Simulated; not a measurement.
# Ca3SnO: the cost of one run

Method: DFT PBE, scalar-relativistic, plane waves, PAW.

1 further run of the same task is left out (set aside as unsound or not needed).

**1. The structure to begin with**

Symmetry: P4/mmm, No. 123, tetragonal system. Conventional cell: a = 3.834 Å, b = 3.834 Å, c = 10.264 Å, α = 90.00°, β = 90.00°, γ = 90.00°. Ca (site symmetry 4mm) has 1 O at 2.17 Å as nearest neighbours. Ca (site symmetry 4/mmm) is surrounded by 12 Ca at 3.83 to 4.02 Å. Sn (site symmetry 4/mmm) is surrounded by 4 O at 2.71 Å. Around O (site symmetry 4/mmm) lie 2 Ca at 2.17 Å and 4 Sn at 2.71 Å.

Structure file:

```xyz
5
Lattice="3.8344 0.0000 0.0000 0.0000 3.8344 0.0000 0.0000 0.0000 10.2642" Properties=species:S:1:pos:R:3 pbc="T T T"
Ca    1.9172    1.9172    2.9616
Ca    1.9172    1.9172    7.3025
Ca    0.0000    0.0000    0.0000
Sn    0.0000    0.0000    5.1321
O     1.9172    1.9172    5.1321
```

The cell was relaxed beforehand at this level, from a generated guess; it is a trial structure. At a tolerance of 0.05 Å it has space group P4/mmm (No. 123); it has 30.18 Å³/atom, an uncorrected energy of -0.77 eV/atom over the elements.

**2. Bands, states and charges**

Input file input.yaml:

```yaml
crystal:
  lattice:
    - [3.8343600261, 0.0, 0.0]
    - [0.0, 3.8343600261, 0.0]
    - [0.0, 0.0, 10.2641789837]
  atoms:
    - { symbol: Ca, position: [0.5, 0.5, 0.2885409484] }
    - { symbol: Ca, position: [0.5, 0.5, 0.7114590516] }
    - { symbol: Ca, position: [0.0, 0.0, 0.0] }
    - { symbol: Sn, position: [0.0, 0.0, 0.5] }
    - { symbol: O, position: [0.5, 0.5, 0.5] }
basis:
  ecutwfc: 420
kpoints:
  mp_grid: { grid: [10, 10, 4] }
  band_path:
    path:
      - [[0.0, 0.0, 0.0], [0.0, 0.5, 0.0], [0.5, 0.5, 0.0], [0.0, 0.0, 0.0], [0.0, 0.0, 0.5], [0.0, 0.5, 0.5], [0.5, 0.5, 0.5], [0.0, 0.0, 0.5]]
      - [[0.0, 0.5, 0.0], [0.0, 0.5, 0.5]]
      - [[0.5, 0.5, 0.0], [0.5, 0.5, 0.5]]
    npoints: 14
hamiltonian:
  xc: pbe
scf:
  occupations: { method: gaussian, width: 0.1 }
  n_extra_bands: 12
output:
  forces: true
  stress: true
  eigenvalues: true
  populations: true
  dos: { projected: true, de: 0.02, nscf_kmesh: { grid: [12, 12, 5] } }
  bader: true
  write_density: true
  write_potential: true
  elf: true
  volumetric_format: npy
```

Launch:

```
$ dft run input.yaml --threads 1 --pin off --max-ram 2560MiB --backend cpu --events-out ev --progress --plain --runs-dir out
```

**Question.** How long does this run take on 1 thread of Arm Neoverse V2, shared host, and how much memory does it need?

About 79 s, with a peak of 0.67 GiB.
